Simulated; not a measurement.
Set up this calculation, as the native input.

```
Task                : single point
Functional          : PBE
Potentials or basis : all-electron LAPW, scalar-relativistic
Cutoff              : 176 eV (chosen from the basis error)
Basis error allowed : 0.001 eV/atom
k mesh              : 8 × 8 × 8
Occupations         : fermi-dirac, width 0.05 eV
Spin                : no spin polarisation
```

Crystal: WS.

```
CELL_PARAMETERS angstrom
3.44485 0.00000 0.00000
0.00000 3.44485 0.00000
0.00000 0.00000 3.44485
ATOMIC_POSITIONS crystal
W 0.50000 0.50000 0.50000
S 0.00000 0.00000 0.00000
```

The cell was built by a generator and needn't be a form met in nature.

These files were run (other wordings do the same):

input.yaml

```yaml
crystal:
  lattice:
    - [3.44484848, 0.0, 0.0]
    - [0.0, 3.44484848, 0.0]
    - [0.0, 0.0, 3.44484848]
  atoms:
    - { symbol: W, position: [0.5, 0.5, 0.5] }
    - { symbol: S, position: [0.0, 0.0, 0.0] }
kpoints:
  mp_grid: { grid: [8, 8, 8] }
scf:
  occupations: { method: fermi_dirac, width: 0.05 }
hamiltonian:
  xc: pbe
  pseudopotentials: { kind: all_electron, lapw: { basis_error: 0.001 } }
output:
  forces: true
  stress: true
  eigenvalues: true
  populations: true
```

Potentials or basis: all-electron LAPW, scalar-relativistic.

Run with:

```sh
$ dft run input.yaml --threads 1 --pin off --max-ram 3072MiB --backend cpu --events-out ev --progress --plain --runs-dir out
```

It gave:

The pressure is -35.5 GPa, the band gap on the k mesh is none (metal or under the smearing width) and the loewdin charges are W +0.44; S -0.27 e.

Caveat: the atomic charges don't sum to the cell's charge; the pressure on the cell as given is tens of GPa.

It took 11 s on 1 thread of Arm Neoverse V2, with other jobs on the host, peak memory 0.29 GiB.
